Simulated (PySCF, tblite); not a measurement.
# C₃H₆F₄Ge, a complex of two parts: infrared bands, interaction energy, NMR shifts, core binding energies and electronic excitations, part 2 of 3

tblite 0.8.0 and PySCF 2.14.0. Atoms count from 0, parts from 1.

## (5) Shielding tensors: PBE0/pcSseg-1

What the job is given:

```
{"job": {"kind": "nmr", "xc": "PBE0", "basis": "pcSseg-1"}, "charge": 0, "multiplicity": 1, "parts": [{"atoms": "0-4", "charge": 0, "multiplicity": 1}, {"atoms": "5-13", "charge": 0, "multiplicity": 1}]}
F     -0.625403     1.232031    -0.741425
Ge     0.449607     0.072149    -0.185221
F      1.541934    -0.359410    -1.377894
F     -0.447676    -1.296920     0.175648
F      1.180806     0.538604     1.249052
C      3.381416     2.062719    -0.643112
C      2.116546     2.832404    -0.900413
C      3.425088     3.550393    -0.779270
H      3.535173     1.635744     0.337649
H      3.785156     1.464877    -1.446221
H      1.660399     2.765648    -1.878498
H      1.406313     2.954379    -0.091433
H      3.598189     4.139360     0.108150
H      3.861062     3.972546    -1.671643
```

With the program's defaults for keys left out, this is: GIAO PBE0/pcSseg-1 NMR shielding, non-relativistic, gas phase.

What it wrote:

```text
coarse grid: 58992 points
cycle   1  E = -2593.1291171050  dE =  2.200e-01  |g| = 1.396e+00  |ddm| = 3.584e+00
cycle   2  E = -2592.8575936760  dE =  2.715e-01  |g| = 1.998e+00  |ddm| = 1.955e+00
cycle   3  E = -2593.3634074083  dE = -5.058e-01  |g| = 1.142e-01  |ddm| = 1.220e+00
cycle   4  E = -2593.3648618987  dE = -1.454e-03  |g| = 5.484e-02  |ddm| = 7.834e-02
cycle   5  E = -2593.3653161818  dE = -4.543e-04  |g| = 6.425e-03  |ddm| = 3.214e-02
cycle   6  E = -2593.3653239932  dE = -7.811e-06  |g| = 2.322e-03  |ddm| = 5.770e-03
final grid: 125312 points
cycle   7  E = -2593.3654795672  dE =  4.573e-07  |g| = 3.006e-03  |ddm| = 3.282e-03
cycle   8  E = -2593.3654782557  dE =  1.312e-06  |g| = 4.133e-03  |ddm| = 3.978e-03
cycle   9  E = -2593.3654810780  dE = -2.822e-06  |g| = 4.130e-04  |ddm| = 2.285e-03
cycle  10  E = -2593.3654811025  dE = -2.451e-08  |g| = 2.689e-05  |ddm| = 2.099e-04
cycle  11  E = -2593.3654811026  dE = -1.137e-10  |g| = 5.458e-06  |ddm| = 1.875e-05
converged SCF energy = -2593.3654811026

GIAO shielding tensors (ppm)
atom      isotropic    diamagn.    paramagn.     s11        s22        s33       span
  0 F      343.404     478.487    -135.083    299.637    314.933    415.642    116.004
  1 Ge    1461.486    2760.036   -1298.550   1432.446   1472.155   1479.857     47.411
  2 F      342.659     479.219    -136.560    294.549    316.283    417.146    122.597
  3 F      348.490     477.618    -129.127    309.764    310.459    425.248    115.484
  4 F      344.700     478.752    -134.052    297.327    316.394    420.380    123.052
  5 C      185.674     247.127     -61.454    156.075    180.995    219.951     63.876
  6 C      188.002     244.978     -56.976    161.401    178.179    224.425     63.024
  7 C      186.641     261.905     -75.264    161.169    177.972    220.784     59.615
  8 H       31.202      30.830       0.372     25.332     28.832     39.441     14.109
  9 H       31.249      29.775       1.474     25.376     28.027     40.344     14.968
 10 H       31.394      30.616       0.778     25.036     29.254     39.891     14.854
 11 H       31.419      31.892      -0.473     25.193     29.835     39.228     14.035
 12 H       31.289      30.013       1.276     24.944     27.488     41.435     16.491
 13 H       31.235      28.642       2.594     25.033     26.981     41.691     16.658

== part 1 alone, relaxed ==
coarse grid: 28616 points
cycle   1  E = -2475.4130624983  dE = -1.040e-01  |g| = 1.373e+00  |ddm| = 2.597e+00
cycle   2  E = -2475.1408516505  dE =  2.722e-01  |g| = 1.985e+00  |ddm| = 1.883e+00
cycle   3  E = -2475.6294733621  dE = -4.886e-01  |g| = 1.008e-01  |ddm| = 1.182e+00
cycle   4  E = -2475.6305857322  dE = -1.112e-03  |g| = 4.489e-02  |ddm| = 5.056e-02
cycle   5  E = -2475.6307659667  dE = -1.802e-04  |g| = 2.402e-03  |ddm| = 1.533e-02
cycle   6  E = -2475.6307665056  dE = -5.389e-07  |g| = 4.709e-04  |ddm| = 1.323e-03
final grid: 59456 points
cycle   7  E = -2475.6308061084  dE = -5.752e-08  |g| = 5.888e-04  |ddm| = 8.867e-04
cycle   8  E = -2475.6308060622  dE =  4.623e-08  |g| = 8.645e-04  |ddm| = 8.422e-04
cycle   9  E = -2475.6308061560  dE = -9.383e-08  |g| = 3.491e-05  |ddm| = 4.524e-04
cycle  10  E = -2475.6308061561  dE = -1.405e-10  |g| = 9.190e-06  |ddm| = 2.790e-05
converged SCF energy = -2475.6308061561

GIAO shielding tensors (ppm)
atom      isotropic    diamagn.    paramagn.     s11        s22        s33       span
  0 F      351.484     474.650    -123.167    312.916    312.942    428.593    115.677
  1 Ge    1455.048    2755.655   -1300.607   1454.859   1455.121   1455.165      0.307
  2 F      351.484     474.647    -123.163    312.898    312.928    428.626    115.728
  3 F      351.542     474.648    -123.106    313.008    313.032    428.586    115.578
  4 F      351.560     474.651    -123.091    313.048    313.078    428.553    115.505

== part 2 alone, relaxed ==
coarse grid: 6984 points
cycle   1  E = -117.6893620577  dE =  3.098e-01  |g| = 2.922e-01  |ddm| = 2.442e+00
cycle   2  E = -117.6843169626  dE =  5.045e-03  |g| = 3.380e-01  |ddm| = 4.934e-01
cycle   3  E = -117.7136584034  dE = -2.934e-02  |g| = 1.701e-02  |ddm| = 2.646e-01
cycle   4  E = -117.7137121383  dE = -5.373e-05  |g| = 2.658e-03  |ddm| = 1.435e-02
cycle   5  E = -117.7137136595  dE = -1.521e-06  |g| = 1.432e-04  |ddm| = 2.746e-03
final grid: 65856 points
cycle   6  E = -117.7321306138  dE = -1.952e-05  |g| = 6.589e-03  |ddm| = 1.722e-02
cycle   7  E = -117.7321264471  dE =  4.167e-06  |g| = 7.845e-03  |ddm| = 1.075e-02
cycle   8  E = -117.7321418411  dE = -1.539e-05  |g| = 1.294e-04  |ddm| = 5.739e-03
cycle   9  E = -117.7321418448  dE = -3.746e-09  |g| = 2.757e-05  |ddm| = 1.646e-04
cycle  10  E = -117.7321418450  dE = -1.370e-10  |g| = 6.182e-06  |ddm| = 2.665e-05
converged SCF energy = -117.7321418450

GIAO shielding tensors (ppm)
atom      isotropic    diamagn.    paramagn.     s11        s22        s33       span
  0 C      188.213     250.509     -62.296    161.385    178.756    224.498     63.113
  1 C      188.194     250.508     -62.314    161.346    178.732    224.504     63.158
  2 C      188.194     250.508     -62.314    161.343    178.746    224.493     63.150
  3 H       31.459      30.551       0.908     25.655     27.307     41.415     15.760
  4 H       31.466      30.558       0.908     25.653     27.315     41.431     15.778
  5 H       31.459      30.549       0.909     25.647     27.308     41.420     15.773
  6 H       31.456      30.545       0.911     25.651     27.305     41.412     15.761
  7 H       31.455      30.546       0.909     25.651     27.304     41.410     15.758
  8 H       31.461      30.552       0.909     25.649     27.311     41.424     15.775
```

It took 37 s on 1 thread of Arm Neoverse V1, shared host; peak memory 0.8 GiB.

The references, computed at this level on geometries of the same kind, shield at (ppm): 1H TMS 31.72, 13C TMS 186.9, 19F CFCl3 170.9, 73Ge GeMe4 1331. Their shielding less the atom's gives the shift. The references are single molecules in the gas phase, so shifts against H2O, NH3, PH3, H3PO4 or CFCl3 are not on the usual liquid scales and can be off by tens of ppm.

```csv
atoms,environment,σ (ppm),δ (ppm)
C5,"carbon bonded to 2 C, 2 H",185.7,1.3
C7,"carbon bonded to 2 C, 2 H",186.6,0.3
C6,"carbon bonded to 2 C, 2 H",188.0,-1.1
H8,hydrogen on a carbon bonded to 2 C,31.20,0.52
H13,hydrogen on a carbon bonded to 2 C,31.24,0.48
H9,hydrogen on a carbon bonded to 2 C,31.25,0.47
H12,hydrogen on a carbon bonded to 2 C,31.29,0.43
H10,hydrogen on a carbon bonded to 2 C,31.39,0.32
H11,hydrogen on a carbon bonded to 2 C,31.42,0.30
F2,fluorine bonded to Ge,342.7,-171.7
F0,fluorine bonded to Ge,343.4,-172.5
F4,fluorine bonded to Ge,344.7,-173.8
F3,fluorine bonded to Ge,348.5,-177.5
Ge1,germanium bonded to 4 F,1461,-131
```

Charges from the same density, by scheme (e):

```csv
atoms,Mulliken,IAO,Hirshfeld,ESP fit
F0,-0.45,-0.48,-0.18,-0.33
Ge1,1.79,1.92,0.76,1.22
F2,-0.44,-0.48,-0.18,-0.33
F3,-0.45,-0.49,-0.20,-0.32
F4,-0.45,-0.48,-0.18,-0.30
C5,-0.27,-0.29,-0.09,0.03
C6,-0.33,-0.31,-0.10,0.00
C7,-0.22,-0.29,-0.09,-0.65
```

Mayer bond orders: F0–Ge1 0.86, Ge1–F2 0.87, Ge1–F3 0.88, Ge1–F4 0.86, C5–C6 0.97, C6–C7 0.98, C7–C5 0.99.

Ring of atoms C5, C6, C7: NICS(0) -44.4, NICS(1) -8.6, NICS(1)zz -23.0 ppm (means of both faces).

In rings of three or four atoms NICS is ruled by the nearby σ bonds, so it says little on aromaticity.

Against the parts alone, each relaxed by itself:

```csv
atom,σ alone (ppm),σ in the cluster,shift on binding (ppm)
F2,351.48,342.66,+8.82
F0,351.48,343.40,+8.08
F4,351.56,344.70,+6.86
Ge1,1455.05,1461.49,-6.44
F3,351.54,348.49,+3.05
H8,31.46,31.20,+0.26
H13,31.46,31.24,+0.23
H9,31.47,31.25,+0.22
H12,31.46,31.29,+0.17
```

## (6) X-ray photoelectron lines: SCAN, X2C

Same as in step 5 but for these lines:

```diff
@@ -1,2 +1,2 @@
-{"job": {"kind": "nmr", "xc": "PBE0", "basis": "pcSseg-1"}, "charge": 0, "multiplicity": 1, "parts": [{"atoms": "0-4", "charge": 0, "multiplicity": 1}, {"atoms": "5-13", "charge": 0, "multiplicity": 1}]}
+{"job": {"kind": "xps", "holes": 3}, "charge": 0, "multiplicity": 1, "parts": [{"atoms": "0-4", "charge": 0, "multiplicity": 1}, {"atoms": "5-13", "charge": 0, "multiplicity": 1}]}
 F     -0.625403     1.232031    -0.741425
```

Method: delta-SCF UKS SCAN, pcX-2 on the ionised atom, pcseg-1 elsewhere, spin-free X2C.

What it wrote:

```text
ground state, core basis on atom 0 (F), 186 functions
  cycle   1  E = -2611.33110568  |g| = 1.08e+00
  cycle   2  E = -2610.91321186  |g| = 1.95e+00
  cycle   3  E = -2611.53464793  |g| = 1.31e-01
  cycle   4  E = -2611.53708694  |g| = 8.08e-02
  cycle   5  E = -2611.53809845  |g| = 2.26e-02
  cycle   6  E = -2611.53817727  |g| = 8.96e-03
  cycle   7  E = -2611.53819016  |g| = 9.94e-04
  cycle   8  E = -2611.53819147  |g| = 2.74e-04
  E(ground) = -2611.65954498 Eh
hole in F 1s of atom 0
  cycle   1  E = -2585.14456814  |g| = 2.59e+00
  cycle   2  E = -2583.96565158  |g| = 2.37e+00
  cycle   3  E = -2585.61012322  |g| = 9.17e-01
  cycle   4  E = -2586.01245003  |g| = 2.78e-01
  cycle   5  E = -2586.04153254  |g| = 1.01e-01
  cycle   6  E = -2586.04486485  |g| = 4.94e-02
  cycle   7  E = -2586.04560329  |g| = 2.11e-02
  cycle   8  E = -2586.04582349  |g| = 3.24e-03
  cycle   9  E = -2586.04582513  |g| = 2.13e-03
  cycle  10  E = -2586.04583037  |g| = 6.36e-04
  cycle  11  E = -2586.04582869  |g| = 4.23e-04
  E(ion) = -2586.17566729 Eh   <S^2> = 0.7588   hole on atom = 1.000   binding energy = 693.452 eV
ground state, core basis on atom 2 (F), 186 functions
  cycle   1  E = -2611.53385710  |g| = 1.77e-01
  cycle   2  E = -2611.52519525  |g| = 2.70e-01
  cycle   3  E = -2611.53637017  |g| = 4.81e-02
  cycle   4  E = -2611.53668782  |g| = 1.80e-02
  cycle   5  E = -2611.53673181  |g| = 2.07e-03
  cycle   6  E = -2611.53673334  |g| = 8.81e-04
  cycle   7  E = -2611.53673269  |g| = 1.43e-04
  E(ground) = -2611.65947737 Eh
hole in F 1s of atom 2
  cycle   1  E = -2585.14196339  |g| = 2.59e+00
  cycle   2  E = -2583.99310758  |g| = 2.36e+00
  cycle   3  E = -2585.63072629  |g| = 8.96e-01
  cycle   4  E = -2586.01034463  |g| = 2.78e-01
  cycle   5  E = -2586.03958656  |g| = 9.72e-02
  cycle   6  E = -2586.04313438  |g| = 4.38e-02
  cycle   7  E = -2586.04364575  |g| = 2.13e-02
  cycle   8  E = -2586.04383168  |g| = 4.28e-03
  cycle   9  E = -2586.04383344  |g| = 2.74e-03
  cycle  10  E = -2586.04383375  |g| = 9.44e-04
  cycle  11  E = -2586.04383259  |g| = 3.20e-04
  E(ion) = -2586.17559660 Eh   <S^2> = 0.7584   hole on atom = 1.000   binding energy = 693.452 eV
ground state, core basis on atom 6 (C), 186 functions
  cycle   1  E = -2611.49083062  |g| = 1.35e-01
  cycle   2  E = -2611.48432151  |g| = 2.34e-01
  cycle   3  E = -2611.49310149  |g| = 2.21e-02
  cycle   4  E = -2611.49314833  |g| = 1.54e-02
  cycle   5  E = -2611.49318751  |g| = 1.66e-03
  cycle   6  E = -2611.49318799  |g| = 3.67e-04
  E(ground) = -2611.61229140 Eh
hole in C 1s of atom 6
  cycle   1  E = -2600.24110612  |g| = 1.51e+00
  cycle   2  E = -2599.59159056  |g| = 1.82e+00
  cycle   3  E = -2600.75933572  |g| = 3.36e-01
  cycle   4  E = -2600.80042073  |g| = 1.07e-01
  cycle   5  E = -2600.80421502  |g| = 5.03e-02
  cycle   6  E = -2600.80511395  |g| = 1.63e-02
  cycle   7  E = -2600.80518914  |g| = 9.75e-03
  cycle   8  E = -2600.80522937  |g| = 3.32e-03
  cycle   9  E = -2600.80523388  |g| = 2.27e-03
  cycle  10  E = -2600.80523775  |g| = 5.48e-04
  cycle  11  E = -2600.80523760  |g| = 8.48e-05
  E(ion) = -2600.92347777 Eh   <S^2> = 0.7712   hole on atom = 1.000   binding energy = 290.857 eV

== part 1 alone, relaxed ==
ground state, core basis on atom 0 (F), 114 functions
  cycle   1  E = -2493.51845711  |g| = 1.02e+00
  cycle   2  E = -2493.11726684  |g| = 1.91e+00
  cycle   3  E = -2493.68777595  |g| = 8.58e-02
  cycle   4  E = -2493.68775439  |g| = 9.02e-02
  cycle   5  E = -2493.68893335  |g| = 8.07e-03
  cycle   6  E = -2493.68893977  |g| = 1.98e-03
  cycle   7  E = -2493.68894593  |g| = 4.97e-04
  E(ground) = -2493.80323783 Eh
hole in F 1s of atom 0
  cycle   1  E = -2467.29090592  |g| = 2.58e+00
  cycle   2  E = -2467.21721275  |g| = 2.16e+00
  cycle   3  E = -2468.09037820  |g| = 5.34e-01
  cycle   4  E = -2468.10351816  |g| = 4.84e-01
  cycle   5  E = -2468.18135993  |g| = 2.15e-02
  cycle   6  E = -2468.18151148  |g| = 6.23e-03
  cycle   7  E = -2468.18151878  |g| = 4.41e-03
  cycle   8  E = -2468.18152499  |g| = 2.02e-03
  cycle   9  E = -2468.18152541  |g| = 2.07e-04
  E(ion) = -2468.30453962 Eh   <S^2> = 0.7570   hole on atom = 1.000   binding energy = 693.855 eV
ground state, core basis on atom 2 (F), 114 functions
  cycle   1  E = -2493.68571878  |g| = 1.79e-01
  cycle   2  E = -2493.67689844  |g| = 2.73e-01
  cycle   3  E = -2493.68833385  |g| = 4.72e-02
  cycle   4  E = -2493.68863404  |g| = 1.80e-02
  cycle   5  E = -2493.68867933  |g| = 1.97e-03
  cycle   6  E = -2493.68868040  |g| = 8.52e-04
  cycle   7  E = -2493.68867828  |g| = 1.39e-04
  E(ground) = -2493.80348001 Eh
hole in F 1s of atom 2
  cycle   1  E = -2467.28961468  |g| = 2.58e+00
  cycle   2  E = -2467.21714199  |g| = 2.16e+00
  cycle   3  E = -2468.09011620  |g| = 5.33e-01
  cycle   4  E = -2468.10286127  |g| = 4.85e-01
  cycle   5  E = -2468.18094544  |g| = 2.19e-02
  cycle   6  E = -2468.18109932  |g| = 6.24e-03
  cycle   7  E = -2468.18110656  |g| = 4.55e-03
  cycle   8  E = -2468.18111253  |g| = 1.93e-03
  cycle   9  E = -2468.18111462  |g| = 1.99e-04
  E(ion) = -2468.30484812 Eh   <S^2> = 0.7569   hole on atom = 1.000   binding energy = 693.853 eV

== part 2 alone, relaxed ==
ground state, core basis on atom 1 (C), 103 functions
  cycle   1  E = -117.82189107  |g| = 4.05e-01
  cycle   2  E = -117.78665041  |g| = 5.47e-01
  cycle   3  E = -117.86711225  |g| = 3.33e-02
  cycle   4  E = -117.86733457  |g| = 8.61e-03
  cycle   5  E = -117.86734135  |g| = 6.49e-03
  cycle   6  E = -117.86735220  |g| = 4.68e-04
  E(ground) = -117.87219536 Eh
hole in C 1s of atom 1
  cycle   1  E = -106.62880406  |g| = 1.51e+00
  cycle   2  E = -106.00555694  |g| = 1.80e+00
  cycle   3  E = -107.14480288  |g| = 3.30e-01
  cycle   4  E = -107.18468336  |g| = 9.24e-02
  cycle   5  E = -107.18783203  |g| = 3.68e-02
  cycle   6  E = -107.18849216  |g| = 6.70e-03
  cycle   7  E = -107.18852307  |g| = 1.98e-03
  cycle   8  E = -107.18852769  |g| = 9.28e-04
  cycle   9  E = -107.18852848  |g| = 1.27e-04
  E(ion) = -107.19217503 Eh   <S^2> = 0.7697   hole on atom = 1.000   binding energy = 290.618 eV
```

It took 58 s on 1 thread of Arm Neoverse V1, shared host; peak memory 0.59 GiB.

Binding energies by hole, beside the orbital energy of the ground state; the difference holds orbital relaxation and, for a density functional, its self-interaction error:

```csv
hole,stands for,environment,ΔSCF (eV),−ε (eV),⟨S²⟩
F1s on F0,F0,fluorine bonded to Ge,693.45,667.8,0.759
F1s on F2,F2,fluorine bonded to Ge,693.45,667.8,0.758
C1s on C6,C6,"carbon bonded to 2 C, 2 H",290.86,273.8,0.771
```

What binding changes (parts relaxed alone, same level, their own basis):

```csv
hole,alone (eV),in the cluster,change (eV)
F1s on F0,693.85,693.45,-0.40
F1s on F2,693.85,693.45,-0.40
C1s on C6,290.62,290.86,+0.24
```

## (7) TDDFT and polarisability: CAM-B3LYP/def2-SVP

Same as in step 6 but for these lines:

```diff
@@ -1,2 +1,2 @@
-{"job": {"kind": "xps", "holes": 3}, "charge": 0, "multiplicity": 1, "parts": [{"atoms": "0-4", "charge": 0, "multiplicity": 1}, {"atoms": "5-13", "charge": 0, "multiplicity": 1}]}
+{"job": {"kind": "uv", "xc": "CAM-B3LYP", "basis": "def2-SVP", "nstates": 6, "ntriplets": 2, "ip": false}, "charge": 0, "multiplicity": 1, "parts": [{"atoms": "0-4", "charge": 0, "multiplicity": 1}, {"atoms": "5-13", "charge": 0, "multiplicity": 1}]}
 F     -0.625403     1.232031    -0.741425
```

Method: TDDFT CAM-B3LYP/def2-SVP, vertical, gas phase, core orbitals frozen in the response.

What it wrote:

```text
coarse grid: 58992 points
cycle   1  E = -2593.4862177703  dE =  3.176e-01  |g| = 1.146e+00  |ddm| = 3.903e+00
cycle   2  E = -2593.3803239972  dE =  1.059e-01  |g| = 1.498e+00  |ddm| = 1.952e+00
cycle   3  E = -2593.7042727340  dE = -3.239e-01  |g| = 4.411e-02  |ddm| = 1.036e+00
cycle   4  E = -2593.7045946045  dE = -3.219e-04  |g| = 1.769e-02  |ddm| = 4.765e-02
cycle   5  E = -2593.7046659525  dE = -7.135e-05  |g| = 5.863e-03  |ddm| = 1.976e-02
cycle   6  E = -2593.7046741415  dE = -8.189e-06  |g| = 9.164e-04  |ddm| = 5.368e-03
final grid: 125312 points
cycle   7  E = -2593.7048119436  dE = -2.376e-08  |g| = 1.163e-03  |ddm| = 1.634e-03
cycle   8  E = -2593.7048117846  dE =  1.590e-07  |g| = 1.549e-03  |ddm| = 1.569e-03
cycle   9  E = -2593.7048121565  dE = -3.719e-07  |g| = 3.245e-05  |ddm| = 8.932e-04
cycle  10  E = -2593.7048121567  dE = -2.128e-10  |g| = 1.398e-05  |ddm| = 3.880e-05
converged SCF energy = -2593.7048121567

Static polarisability (au): isotropic 49.633, principal 45.689 47.139 56.070

Singlet excitations
state   eV       nm        f      main configurations
  1   7.2763    170.4   0.04450   H-1->L 0.97
  2   7.4752    165.9   0.01139   H->L 0.97
  3   8.9164    139.1   0.00165   H-3->L 0.92
  4   9.2017    134.7   0.00486   H-2->L 0.47, H-4->L 0.43
  5   9.3341    132.8   0.00028   H-5->L 0.93
  6   9.3779    132.2   0.00306   H->L+1 0.46, H->L+2 0.43

Triplet excitations (Tamm-Dancoff, eV): 7.1349 7.4077

== part 1 alone, relaxed ==
coarse grid: 28616 points
cycle   1  E = -2475.7550541384  dE = -9.745e-02  |g| = 1.139e+00  |ddm| = 2.642e+00
cycle   2  E = -2475.6412847316  dE =  1.138e-01  |g| = 1.503e+00  |ddm| = 1.884e+00
cycle   3  E = -2475.9663895389  dE = -3.251e-01  |g| = 3.335e-02  |ddm| = 1.004e+00
cycle   4  E = -2475.9665527148  dE = -1.632e-04  |g| = 4.275e-03  |ddm| = 2.803e-02
cycle   5  E = -2475.9665576699  dE = -4.955e-06  |g| = 1.032e-03  |ddm| = 6.342e-03
final grid: 59456 points
cycle   6  E = -2475.9666139954  dE = -1.152e-07  |g| = 9.292e-04  |ddm| = 1.184e-03
cycle   7  E = -2475.9666139742  dE =  2.114e-08  |g| = 9.793e-04  |ddm| = 9.910e-04
cycle   8  E = -2475.9666141116  dE = -1.373e-07  |g| = 1.186e-04  |ddm| = 5.580e-04
cycle   9  E = -2475.9666141131  dE = -1.582e-09  |g| = 1.036e-05  |ddm| = 6.770e-05
cycle  10  E = -2475.9666141132  dE = -1.273e-11  |g| = 5.592e-06  |ddm| = 1.454e-05
converged SCF energy = -2475.9666141132

Static polarisability (au): isotropic 18.671, principal 18.663 18.673 18.677

Singlet excitations
state   eV       nm        f      main configurations
  1   9.3510    132.6   0.00000   H->L 0.71, H-1->L 0.24
  2   9.3518    132.6   0.00000   H-1->L 0.62, H->L 0.24, H-2->L 0.10
  3   9.3526    132.6   0.00000   H-2->L 0.85, H-1->L 0.10
  4  10.0434    123.4   0.00001   H-6->L 0.95
  5  10.0440    123.4   0.00001   H-7->L 0.95
  6  10.1943    121.6   0.14178   H-3->L 0.73, H-4->L 0.19

Triplet excitations (Tamm-Dancoff, eV): 8.8600 8.8608

== part 2 alone, relaxed ==
coarse grid: 6984 points
cycle   1  E = -117.6943909120  dE =  3.933e-01  |g| = 2.038e-01  |ddm| = 2.845e+00
cycle   2  E = -117.7008703817  dE = -6.479e-03  |g| = 1.553e-01  |ddm| = 3.429e-01
cycle   3  E = -117.7070658091  dE = -6.195e-03  |g| = 2.028e-02  |ddm| = 1.458e-01
cycle   4  E = -117.7071723949  dE = -1.066e-04  |g| = 2.214e-03  |ddm| = 1.848e-02
cycle   5  E = -117.7071737036  dE = -1.309e-06  |g| = 1.577e-04  |ddm| = 3.693e-03
final grid: 65856 points
cycle   6  E = -117.7325050797  dE = -1.996e-05  |g| = 2.877e-03  |ddm| = 1.432e-02
cycle   7  E = -117.7325055887  dE = -5.090e-07  |g| = 2.651e-03  |ddm| = 4.856e-03
cycle   8  E = -117.7325073711  dE = -1.782e-06  |g| = 6.412e-05  |ddm| = 2.198e-03
cycle   9  E = -117.7325073732  dE = -2.080e-09  |g| = 1.538e-05  |ddm| = 2.080e-04
cycle  10  E = -117.7325073733  dE = -7.304e-11  |g| = 3.528e-06  |ddm| = 3.210e-05
converged SCF energy = -117.7325073733

Static polarisability (au): isotropic 30.072, principal 28.961 30.622 30.632

Singlet excitations
state   eV       nm        f      main configurations
  1   9.2438    134.1   0.01038   H->L 0.98
  2   9.2440    134.1   0.01038   H-1->L 0.98
  3   9.3137    133.1   0.00000   H->L+1 0.99
  4   9.3140    133.1   0.00000   H-1->L+1 0.99
  5  10.4637    118.5   0.00000   H-1->L+2 0.40, H->L+3 0.39, H->L+2 0.10
  6  10.7050    115.8   0.07497   H->L+2 0.40, H-1->L+3 0.39, H-1->L+2 0.09

Triplet excitations (Tamm-Dancoff, eV): 8.8872 8.8876
```

It took 43 s on 1 thread of Arm Neoverse V1, shared host; peak memory 0.9 GiB.

The orbitals next to the gap, with their largest atomic shares:

```csv
orbital,eV,atoms
HOMO−3,-11.86,"C6 31 %, H10 16 %, H11 16 %"
HOMO−2,-11.76,"C7 29 %, C5 19 %, H12 15 %"
HOMO−1,-10.11,"C6 41 %, C5 35 %, C7 12 %"
HOMO,-10.06,"C7 47 %, C5 24 %, C6 18 %"
LUMO,-0.11,"Ge1 58 %, F4 10 %, F2 10 %"
LUMO+1,2.99,"H12 16 %, H13 15 %, C7 11 %"
LUMO+2,3.03,"Ge1 27 %, H10 12 %, H9 10 %"
```

With each of the 6 states as a Gaussian band of 0.4 eV half-width at 1/e, the curve within the window shown has maxima at 169 nm (ε 2,200), 134 nm (ε 350) L/(mol cm). Beyond the last state computed it falls off for lack of states. The curve at chosen wavelengths:

nm, ε (L/mol/cm) and a bar:
```
      128        125 ##
      130        223 ###
      133        339 ####
      135        346 #####
      137        297 ####
      139        219 ###
      142        110 #
      144         61 #
      146         31 
      149         16 
      151         28 
      153         69 #
      155        159 ##
      158        444 ######
      160        754 ##########
      162       1142 ################
      164       1552 #####################
      167       2038 ############################
      169       2173 ##############################
      171       2123 #############################
      174       1760 ########################
      176       1413 ###################
      178       1057 ##############
      180        740 ##########
      183        386 #####
      185        233 ###
```

Further results of this job:

```csv
property,computed
dipole moment (D),0.91
polarisability (Å³),7.35
HOMO–LUMO gap (eV),9.96
−ε(HOMO) (eV),10.06
```

Against the parts alone, each relaxed by itself:

```csv
part,S1 alone (eV),f,α alone (Å³)
1,9.35,0.000,2.77
2,9.24,0.010,4.46
```

(Part 2 of 3 ends here.)
